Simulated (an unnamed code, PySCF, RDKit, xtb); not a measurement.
# C2H6ClO2Sc: which of the isomers drawn lies lowest?, part 2 of 2

A sample of isomers of C2H6ClO2Sc is drawn. Aim: find which of them has the lowest free energy at 298.15 K, then its properties. The sample is small against all isomers, and the most stable one of this formula need not be in it. One structure proposed beforehand is put among the starts (marked given), to see whether the search confirms or beats it.

xtb, the unnamed code and PySCF; isolated molecules.

## (10) The final energy

Each finalist gets a single point at CCSD(T)/def2-SVP + MP2/def2-TZVPP - MP2/def2-SVP.

c369ar, CCSD(T)/def2-SVP:

The input, input.yaml:

```yaml
basis:
  gaussian:
    orbitals: def2-SVP
crystal:
  periodic: [false, false, false]
  atoms:
    - symbol: C
      position_ang: [-2.274337, 1.549400, 0.177248]
    - symbol: C
      position_ang: [2.251282, -1.188420, -1.095482]
    - symbol: Cl
      position_ang: [0.134715, -1.321434, 3.291551]
    - symbol: O
      position_ang: [-1.300792, 0.686093, 0.639830]
    - symbol: O
      position_ang: [1.334614, -0.908260, -0.101349]
    - symbol: Sc
      position_ang: [0.050647, -0.458519, 1.136578]
    - symbol: H
      position_ang: [-2.313369, 2.471792, 0.785394]
    - symbol: H
      position_ang: [-3.276185, 1.084176, 0.222485]
    - symbol: H
      position_ang: [-2.091180, 1.847552, -0.871706]
    - symbol: H
      position_ang: [2.024604, -0.637823, -2.027319]
    - symbol: H
      position_ang: [3.275889, -0.912834, -0.784684]
    - symbol: H
      position_ang: [2.261210, -2.266923, -1.338445]
correlation:
  method: ccsd_t
  frozen_orbitals: {C: 1, Sc: 5, H: 0, O: 1, Cl: 5}
```

Launch:

```sh
$ dft run input.yaml --threads 2 --pin off --max-ram 6090MiB --events-out events.jsonl --progress --plain --runs-dir runs
```

The program printed, shortened:

```text
Warning: RAYON_NUM_THREADS=2 ignored (pool sized by the plan → 2); use --threads N
Functional definition: HF
  name "HF"
[...]
1368 factors; integrals over basis functions are off by at most 1.2e-3 eV
[...]
mean field -39402.52676080 eV, -1448.0161504676 hartree, gradient 1.9e-6 eV, S^2 0.000000; 0 other end points of the search recorded, 0 dependent functions left out
14 core orbitals not correlated: weight in the atoms' cores, before any rotation towards them, 1.000 or more for the frozen orbitals, at most 0.000 for the correlated occupied ones
reference -39402.52676080 eV, -1448.0161504676 hartree; 22, 22 occupied and 99, 99 virtual orbitals, 1368 factors
second order -27.31186372 eV of doubles, -0.00000000 eV of singles
cycle   1  -27.99680444 eV  change   -6.8e-1 eV  update   1.5e-1
[...]
cycle   9  -28.87995438 eV  change   -4.1e-5 eV  update   4.5e-5
perturbative correction -0.77523429 eV, -0.0284893345 hartree
Total energy: -39432.18194947 eV, -1449.1059585500 hartree
```

Wall time 50 s (2 threads of Arm Neoverse V2, shared host); peak memory 1 GiB.

## (11) c369ar at MP2/def2-TZVPP

The input, input.yaml:

```yaml
crystal:
  periodic: [false, false, false]
  atoms:
    - {symbol: C, position_ang: [-2.274337, 1.549400, 0.177248]}
    - {symbol: C, position_ang: [2.251282, -1.188420, -1.095482]}
    - {symbol: Cl, position_ang: [0.134715, -1.321434, 3.291551]}
    - {symbol: O, position_ang: [-1.300792, 0.686093, 0.639830]}
    - {symbol: O, position_ang: [1.334614, -0.908260, -0.101349]}
    - {symbol: Sc, position_ang: [0.050647, -0.458519, 1.136578]}
    - {symbol: H, position_ang: [-2.313369, 2.471792, 0.785394]}
    - {symbol: H, position_ang: [-3.276185, 1.084176, 0.222485]}
    - {symbol: H, position_ang: [-2.091180, 1.847552, -0.871706]}
    - {symbol: H, position_ang: [2.024604, -0.637823, -2.027319]}
    - {symbol: H, position_ang: [3.275889, -0.912834, -0.784684]}
    - {symbol: H, position_ang: [2.261210, -2.266923, -1.338445]}
basis:
  gaussian: {orbitals: def2-TZVPP}
total_charge: 0
correlation: {method: mp2, frozen_orbitals: {C: 1, Sc: 5, H: 0, O: 1, Cl: 5}}
```

Launch:

```sh
$ dft run input.yaml --threads 2 --pin off --max-ram 6090MiB --events-out events.jsonl --progress --plain --runs-dir runs
```

The program printed:

```text
Warning: RAYON_NUM_THREADS=2 ignored (pool sized by the plan → 2); use --threads N
Functional definition: HF
  name "HF"
  exchange = exact_x
  correlation = 0
1932 factors; integrals over basis functions are off by at most 1.1e-3 eV
mean field evaluation 1: about -39410.0722 eV, gradient 5.7e1 eV
mean field evaluation 2: about -39410.3248 eV, gradient 5.8e1 eV
mean field evaluation 4: about -39416.7149 eV, gradient 4.1e0 eV
mean field evaluation 8: about -39416.7965 eV, gradient 2.8e-1 eV
mean field -39416.79691018 eV, -1448.5405687846 hartree, gradient 3.2e-6 eV, S^2 0.000000; 0 other end points of the search recorded, 0 dependent functions left out
14 core orbitals not correlated: weight in the atoms' cores, before any rotation towards them, 1.000 or more for the frozen orbitals, at most 0.000 for the correlated occupied ones
reference -39416.79691018 eV, -1448.5405687846 hartree; 22, 22 occupied and 278, 278 virtual orbitals, 1932 factors
second order -35.61088693 eV of doubles, -0.00000000 eV of singles
Total energy: -39452.40779711 eV, -1449.8492447413 hartree
```

Run time: 15 s. Hardware: 2 threads of Arm Neoverse V2, shared host; peak memory 0.96 GiB.

## (12) The ranking

Energies in kcal/mol from c369ar; G adds the thermal terms to the CCSD(T)/def2-SVP + MP2/def2-TZVPP - MP2/def2-SVP energy. The columns left of the relaxed level are at the tight-binding geometries, except for labels with r, relaxed at the screening level.

| label | SMILES | spin | r2SCAN-D4/def2-SVP | PBE0-D4/def2-SVP | HF/def2-SVP | MP2/def2-SVP | CCSD(T)/def2-SVP + MP2/def2-TZVPP - MP2/def2-SVP | G | share at equilibrium | T1 |
| --- | --- | --- | --- | --- | --- | --- | --- | --- | --- | --- |
| c369ar | [CH3][O][Sc]([Cl])[O][CH3] ‡ | singlet | 0.0 | 0.0 | 0.0 | 0.0 | 0.0 | 0.0 | 100.0 % | 0.015 |

‡ marks the bonded skeleton alone, with all bonds drawn single: no Lewis structure was assigned that passes a check against the bond lengths.

Lowest found: c369ar, `[CH3][O][Sc]([Cl])[O][CH3]` ‡, a singlet. Bond lengths: C1–O4 1.381 Å, C2–O5 1.381 Å, Cl3–Sc6 2.323 Å, O4–Sc6 1.839 Å, O5–Sc6 1.839 Å, C1–H7 1.106 Å, C1–H8 1.106 Å, C1–H9 1.106 Å, C2–H10 1.106 Å, C2–H11 1.106 Å, C2–H12 1.106 Å. Some angles: C1–O4–Sc6 175.9°, C2–O5–Sc6 175.9°, Cl3–Sc6–O4 120.6°, Cl3–Sc6–O5 120.5°, O4–Sc6–O5 118.9°, O4–C1–H7 111.2°, O4–C1–H8 111.2°, O4–C1–H9 111.7°, O5–C2–H10 111.7°, O5–C2–H11 111.2°.

```xyz
12

C    -2.2743    1.5494    0.1772
C     2.2513   -1.1884   -1.0955
Cl    0.1347   -1.3214    3.2916
O    -1.3008    0.6861    0.6398
O     1.3346   -0.9083   -0.1013
Sc    0.0506   -0.4585    1.1366
H    -2.3134    2.4718    0.7854
H    -3.2762    1.0842    0.2225
H    -2.0912    1.8476   -0.8717
H     2.0246   -0.6378   -2.0273
H     3.2759   -0.9128   -0.7847
H     2.2612   -2.2669   -1.3384
```

‡ marks the bonded skeleton alone, with all bonds drawn single: no Lewis structure was assigned that passes a check against the bond lengths.

## (13) Density, orbitals and dipole (PBE0/def2-SVPD)

Changes to input.yaml since step 11:

```diff
@@ -16,4 +16,8 @@
 basis:
-  gaussian: {orbitals: def2-TZVPP}
-total_charge: 0
-correlation: {method: mp2, frozen_orbitals: {C: 1, Sc: 5, H: 0, O: 1, Cl: 5}}
+  gaussian:
+    orbitals: def2-SVPD
+magnetization:
+  spin_polarized: false
+hamiltonian:
+  xc: pbe0
+output: {forces: true, orbitals: {seedname: orbitals}}
```

Launch:

```sh
$ dft run input.yaml --threads 2 --pin off --max-ram 6090MiB --events-out events.jsonl --progress --plain --runs-dir runs
```

The program printed, shortened:

```text
Warning: RAYON_NUM_THREADS=2 ignored (pool sized by the plan → 2); use --threads N
Functional definition: PBE0
  name "PBE0"
[...]
1935 factors; integrals over basis functions are off by at most 1.0e-3 eV
[...]
mean field -39467.14587121 eV, -1450.3908589747 hartree, gradient 1.4e-5 eV, S^2 0.000000; 0 other end points of the search recorded, 0 dependent functions left out
[...]
reference -39467.14591155 eV, -1450.3908604571 hartree; 36, 36 occupied and 159, 159 virtual orbitals, 1935 factors
Total energy: -39467.14591155 eV, -1450.3908604571 hartree
Atom 0 at    -2.274337     1.549400     0.177248 Å, force    -0.192728     0.165411    -0.077820 eV/Å
Atom 1 at     2.251282    -1.188420    -1.095482 Å, force     0.183982    -0.061523    -0.183930 eV/Å
Atom 2 at     0.134715    -1.321434     3.291551 Å, force     0.010708    -0.110340     0.275501 eV/Å
Atom 3 at    -1.300792     0.686093     0.639830 Å, force    -0.148065     0.130558    -0.068372 eV/Å
Atom 4 at     1.334614    -0.908260    -0.101349 Å, force     0.139721    -0.043437    -0.149394 eV/Å
Atom 5 at     0.050647    -0.458519     1.136578 Å, force     0.000729    -0.004619     0.012097 eV/Å
Atom 6 at    -2.313369     2.471792     0.785394 Å, force     0.033762    -0.068349    -0.010404 eV/Å
Atom 7 at    -3.276185     1.084176     0.222485 Å, force     0.074874    -0.008348     0.013692 eV/Å
Atom 8 at    -2.091180     1.847552    -0.871706 Å, force     0.027134    -0.041217     0.055146 eV/Å
Atom 9 at     2.024604    -0.637823    -2.027319 Å, force    -0.023102    -0.011591     0.070703 eV/Å
Atom 10 at     3.275889    -0.912834    -0.784684 Å, force    -0.076824    -0.003577     0.019048 eV/Å
Atom 11 at     2.261210    -2.266923    -1.338445 Å, force    -0.030190     0.057031     0.043733 eV/Å
Dipole moment:    -0.027640     0.279715    -0.699761 e Å
```

Wall time 11 s (2 threads of Arm Neoverse V2, shared host); peak memory 0.65 GiB.

## (14) Electronic excitations (TD-PBE0/def2-SVPD)

An in-house driver calls PySCF's response routines at TD-PBE0/def2-SVPD; it has no typed input.

The program printed:

```text
coarse grid: 49312 points
cycle   1  E = -1449.9375395103  dE =  5.258e-01  |g| = 1.314e+00  |ddm| = 4.871e+00
cycle   2  E = -1449.6984433602  dE =  2.391e-01  |g| = 1.658e+00  |ddm| = 5.047e+00
cycle   3  E = -1450.3672207733  dE = -6.688e-01  |g| = 3.235e-01  |ddm| = 2.830e+00
cycle   4  E = -1450.3716981729  dE = -4.477e-03  |g| = 2.963e-01  |ddm| = 8.611e-01
cycle   5  E = -1450.3901169718  dE = -1.842e-02  |g| = 5.574e-02  |ddm| = 2.808e-01
cycle   6  E = -1450.3908633176  dE = -7.463e-04  |g| = 6.290e-03  |ddm| = 5.761e-02
cycle   7  E = -1450.3908728425  dE = -9.525e-06  |g| = 1.958e-03  |ddm| = 9.498e-03
final grid: 101848 points
cycle   8  E = -1450.3908549382  dE =  3.957e-07  |g| = 2.471e-03  |ddm| = 6.278e-03
cycle   9  E = -1450.3908531112  dE =  1.827e-06  |g| = 3.853e-03  |ddm| = 6.569e-03
cycle  10  E = -1450.3908564565  dE = -3.345e-06  |g| = 6.949e-04  |ddm| = 3.471e-03
cycle  11  E = -1450.3908565644  dE = -1.079e-07  |g| = 8.517e-05  |ddm| = 8.725e-04
cycle  12  E = -1450.3908565665  dE = -2.083e-09  |g| = 1.384e-05  |ddm| = 1.888e-04
cycle  13  E = -1450.3908565666  dE = -4.184e-11  |g| = 4.881e-06  |ddm| = 1.636e-05
converged SCF energy = -1450.3908565666

Static polarisability (au): isotropic 83.998, principal 60.422 92.281 99.292

Singlet excitations
state   eV       nm        f      main configurations
  1   4.6287    267.9   0.00007   H->L 0.98
  2   4.9349    251.2   0.01726   H-1->L 0.95
  3   5.0250    246.7   0.00352   H-2->L 0.98
  4   5.0673    244.7   0.00000   H-3->L 0.98
  5   5.3182    233.1   0.00551   H-4->L 0.98
  6   5.3283    232.7   0.01648   H-5->L 0.95
  7   5.5518    223.3   0.00000   H->L+1 0.98
  8   5.8720    211.1   0.00329   H->L+2 0.52, H-2->L+1 0.44

Triplet excitations (Tamm-Dancoff, eV): 4.6123 4.8030 4.9521
```

The roots found:

| excited state | energy (eV) | strength |
| --- | --- | --- |
| 1 | 4.629 | 0.0001 |
| 2 | 4.935 | 0.0173 |
| 3 | 5.025 | 0.0035 |
| 4 | 5.067 | 0.0000 |
| 5 | 5.318 | 0.0055 |
| 6 | 5.328 | 0.0165 |
| 7 | 5.552 | 0.0000 |
| 8 | 5.872 | 0.0033 |

## (15) NMR shieldings (GIAO PBE0/pcSseg-1)

An in-house driver calls PySCF's response routines at GIAO PBE0/pcSseg-1; it has no typed input.

The program printed:

```text
coarse grid: 49312 points
cycle   1  E = -1450.2290196506  dE =  5.130e-01  |g| = 1.374e+00  |ddm| = 3.589e+00
cycle   2  E = -1450.0565348862  dE =  1.725e-01  |g| = 1.664e+00  |ddm| = 2.624e+00
cycle   3  E = -1450.6297635817  dE = -5.732e-01  |g| = 2.898e-01  |ddm| = 1.673e+00
cycle   4  E = -1450.6334438836  dE = -3.680e-03  |g| = 2.623e-01  |ddm| = 3.002e-01
cycle   5  E = -1450.6457525092  dE = -1.231e-02  |g| = 5.906e-02  |ddm| = 1.614e-01
cycle   6  E = -1450.6465372054  dE = -7.847e-04  |g| = 5.647e-03  |ddm| = 4.179e-02
cycle   7  E = -1450.6465440149  dE = -6.810e-06  |g| = 1.929e-03  |ddm| = 5.223e-03
final grid: 101848 points
cycle   8  E = -1450.6465316138  dE =  2.086e-07  |g| = 2.214e-03  |ddm| = 3.779e-03
cycle   9  E = -1450.6465308675  dE =  7.463e-07  |g| = 2.884e-03  |ddm| = 4.532e-03
cycle  10  E = -1450.6465328493  dE = -1.982e-06  |g| = 5.047e-04  |ddm| = 2.494e-03
cycle  11  E = -1450.6465328947  dE = -4.533e-08  |g| = 8.819e-05  |ddm| = 2.879e-04
cycle  12  E = -1450.6465328962  dE = -1.557e-09  |g| = 1.398e-05  |ddm| = 6.493e-05
cycle  13  E = -1450.6465328963  dE = -4.911e-11  |g| = 3.484e-06  |ddm| = 1.225e-05
converged SCF energy = -1450.6465328963

GIAO shielding tensors (ppm)
atom      isotropic    diamagn.    paramagn.     s11        s22        s33       span
  0 C      121.214     238.980    -117.766     87.323     92.692    183.627     96.304
  1 C      121.204     238.957    -117.753     87.315     92.685    183.611     96.297
  2 Cl     632.375    1150.602    -518.227    257.333    568.938   1070.855    813.522
  3 O      115.419     404.836    -289.418    -47.688     74.356    319.588    367.276
  4 O      115.407     404.864    -289.457    -47.700     74.344    319.578    367.278
  5 Sc     609.263    1514.473    -905.210    264.034    733.561    830.193    566.160
  6 H       27.432      26.668       0.764     24.214     25.337     32.744      8.531
  7 H       27.439      26.725       0.714     24.243     25.327     32.747      8.504
  8 H       27.171      28.401      -1.230     23.976     25.391     32.147      8.170
  9 H       27.170      28.397      -1.227     23.975     25.390     32.145      8.170
 10 H       27.429      26.649       0.780     24.210     25.336     32.741      8.532
 11 H       27.438      26.715       0.723     24.244     25.325     32.746      8.502
```

Isotropic shieldings (absolute, not shifts):

| atoms | shielding (ppm) |
| --- | --- |
| C1 | 121.2 |
| C2 | 121.2 |
| Cl3 | 632.4 |
| O4 | 115.4 |
| O5 | 115.4 |
| Sc6 | 609.3 |
| H7 | 27.43 |
| H8 | 27.44 |
| H9 | 27.17 |
| H10 | 27.17 |
| H11 | 27.43 |
| H12 | 27.44 |

## (16) The cation at the same geometry (PBE0/def2-SVPD)

Changes to input.yaml since step 13:

```diff
@@ -18,6 +18,7 @@
     orbitals: def2-SVPD
+total_charge: 1
 magnetization:
-  spin_polarized: false
+  spin_polarized: true
+  initial_magnetization: 1
 hamiltonian:
   xc: pbe0
-output: {forces: true, orbitals: {seedname: orbitals}}
```

Launch:

```sh
$ dft run input.yaml --threads 2 --pin off --max-ram 6090MiB --events-out events.jsonl --progress --plain --runs-dir runs
```

The program printed:

```text
Warning: RAYON_NUM_THREADS=2 ignored (pool sized by the plan → 2); use --threads N
Functional definition: PBE0
  name "PBE0"
  parameter a = 0.25
  parameter kappa = 0.804
  parameter beta = 0.06672455060314922
  exchange = (1 - a)*pbe_x(kappa = kappa, mu = beta*pi^2/3) + a*exact_x
  correlation = pbe_c(beta = beta)
1873 factors; their error is unknown
mean field evaluation 1: about -39432.8945 eV, gradient 7.4e1 eV
mean field evaluation 2: about -39013.9233 eV, gradient 3.0e2 eV
mean field evaluation 4: about -39452.2273 eV, gradient 2.5e1 eV
mean field evaluation 8: about -39457.2390 eV, gradient 1.3e0 eV
mean field evaluation 16: about -39457.4272 eV, gradient 2.4e-2 eV
mean field evaluation 32: about -39457.4272 eV, gradient 1.7e-4 eV
mean field -39457.42721797 eV, -1450.0337050556 hartree, gradient 1.6e-5 eV, S^2 0.766309; 6 other end points of the search recorded, 0 dependent functions left out
reference -39457.42726265 eV, -1450.0337066976 hartree; 36, 35 occupied and 159, 160 virtual orbitals, 1873 factors
Total energy: -39457.42726265 eV, -1450.0337066976 hartree
```

It took 43 s on 2 threads of Arm Neoverse V2, shared host; peak memory 0.95 GiB.

Difference from the parent: 9.72 eV.

## (17) The anion at the same geometry (PBE0/def2-SVPD)

Changes to input.yaml since step 16:

```diff
@@ -18,3 +18,2 @@
     orbitals: def2-SVPD
-total_charge: 1
 magnetization:
@@ -22,3 +21,6 @@
   initial_magnetization: 1
+scf:
+  lower_state_search: off
+total_charge: -1
 hamiltonian:
-  xc: pbe0
+  xc: {name: PBE0}
```

Launch:

```sh
$ dft run input.yaml --threads 2 --pin off --max-ram 6090MiB --events-out events.jsonl --progress --plain --runs-dir runs
```

The program printed, shortened:

```text
Warning: RAYON_NUM_THREADS=2 ignored (pool sized by the plan → 2); use --threads N
Functional definition: PBE0
  name "PBE0"
[...]
1873 factors; their error is unknown
[...]
mean field -39467.65008674 eV, -1450.4093885536 hartree, gradient 5.1e-6 eV, S^2 0.751466; 0 other end points of the search recorded, 0 dependent functions left out
reference -39467.65015844 eV, -1450.4093911886 hartree; 37, 36 occupied and 158, 159 virtual orbitals, 1873 factors
Total energy: -39467.65015844 eV, -1450.4093911886 hartree
Checks for a lower state left out: stability, starts, cluster_reference, orbital_swaps, neighbouring_geometries, increment
```

Wall time 12 s (2 threads of Arm Neoverse V2, shared host); peak memory 0.78 GiB.

Parent less the species with the added electron: 0.50 eV.

## (18) The triplet at the same geometry (PBE0/def2-SVPD)

Changes to input.yaml since step 17:

```diff
@@ -20,6 +20,3 @@
   spin_polarized: true
-  initial_magnetization: 1
-scf:
-  lower_state_search: off
-total_charge: -1
+  initial_magnetization: 2
 hamiltonian:
```

Launch:

```sh
$ dft run input.yaml --threads 2 --pin off --max-ram 6090MiB --events-out events.jsonl --progress --plain --runs-dir runs
```

The program printed:

```text
Warning: RAYON_NUM_THREADS=2 ignored (pool sized by the plan → 2); use --threads N
Functional definition: PBE0
  name "PBE0"
  parameter a = 0.25
  parameter kappa = 0.804
  parameter beta = 0.06672455060314922
  exchange = (1 - a)*pbe_x(kappa = kappa, mu = beta*pi^2/3) + a*exact_x
  correlation = pbe_c(beta = beta)
1873 factors; their error is unknown
mean field evaluation 1: about -39448.3105 eV, gradient 5.5e1 eV
mean field evaluation 2: about -39360.6226 eV, gradient 1.5e2 eV
mean field evaluation 4: about -39459.9398 eV, gradient 1.8e1 eV
mean field evaluation 8: about -39462.4638 eV, gradient 1.8e0 eV
mean field evaluation 16: about -39462.6451 eV, gradient 4.9e-2 eV
mean field evaluation 32: about -39462.6452 eV, gradient 1.7e-5 eV
mean field evaluation 64: about -39462.4260 eV, gradient 3.7e-2 eV
mean field -39462.64516083 eV, -1450.2254609190 hartree, gradient 9.4e-6 eV, S^2 2.011134; 7 other end points of the search recorded, 0 dependent functions left out
reference -39462.64522970 eV, -1450.2254634498 hartree; 37, 35 occupied and 158, 160 virtual orbitals, 1873 factors
Total energy: -39462.64522970 eV, -1450.2254634498 hartree
```

Wall time 77 s (2 threads of Arm Neoverse V2, shared host); peak memory 1.3 GiB.

It lies 4.50 eV above the singlet.

## (19) Outcome

This closing draws on all 2 parts.

```
                                           quantity                                                                             value
                             lowest structure found                                             [CH3][O][Sc]([Cl])[O][CH3] ‡, singlet
                                             funnel  8 starts, 6 minima at GFN2-xTB, 5 screening runs, 1 rescued, 4 relaxed, 1 ranked
                     dipole moment (PBE0/def2-SVPD)                                                                            3.62 D
                       HOMO energy (PBE0/def2-SVPD)                                                                          -7.99 eV
                       LUMO energy (PBE0/def2-SVPD)                                                                          -1.93 eV
                     HOMO–LUMO gap (PBE0/def2-SVPD)                                                                           6.06 eV
              lowest excitation (TD-PBE0/def2-SVPD)                                                               4.63 eV (f = 0.000)
       strongest of the states computed, same level                                                               4.93 eV (f = 0.017)
lowest triplet excitation, same level, Tamm-Dancoff                                                                           4.61 eV
                         vertical ionisation energy                                                                           9.72 eV
                         vertical electron affinity                                                                           0.50 eV
                      vertical triplet less singlet                                                                          +4.50 eV
```

**Reading.** The search ends on `[CH3][O][Sc]([Cl])[O][CH3]` ‡. Only this structure reached the final ranking, so no rival was compared at the last level. The structure proposed beforehand is the winner. Lowest found is not proven lowest: the search is finite, and each finalist counts with one conformer. Only 1 drawn pattern was tried, so whole families of isomers are missing, and the result ranks this sample alone.

‡ marks the bonded skeleton alone, with all bonds drawn single: no Lewis structure was assigned that passes a check against the bond lengths.
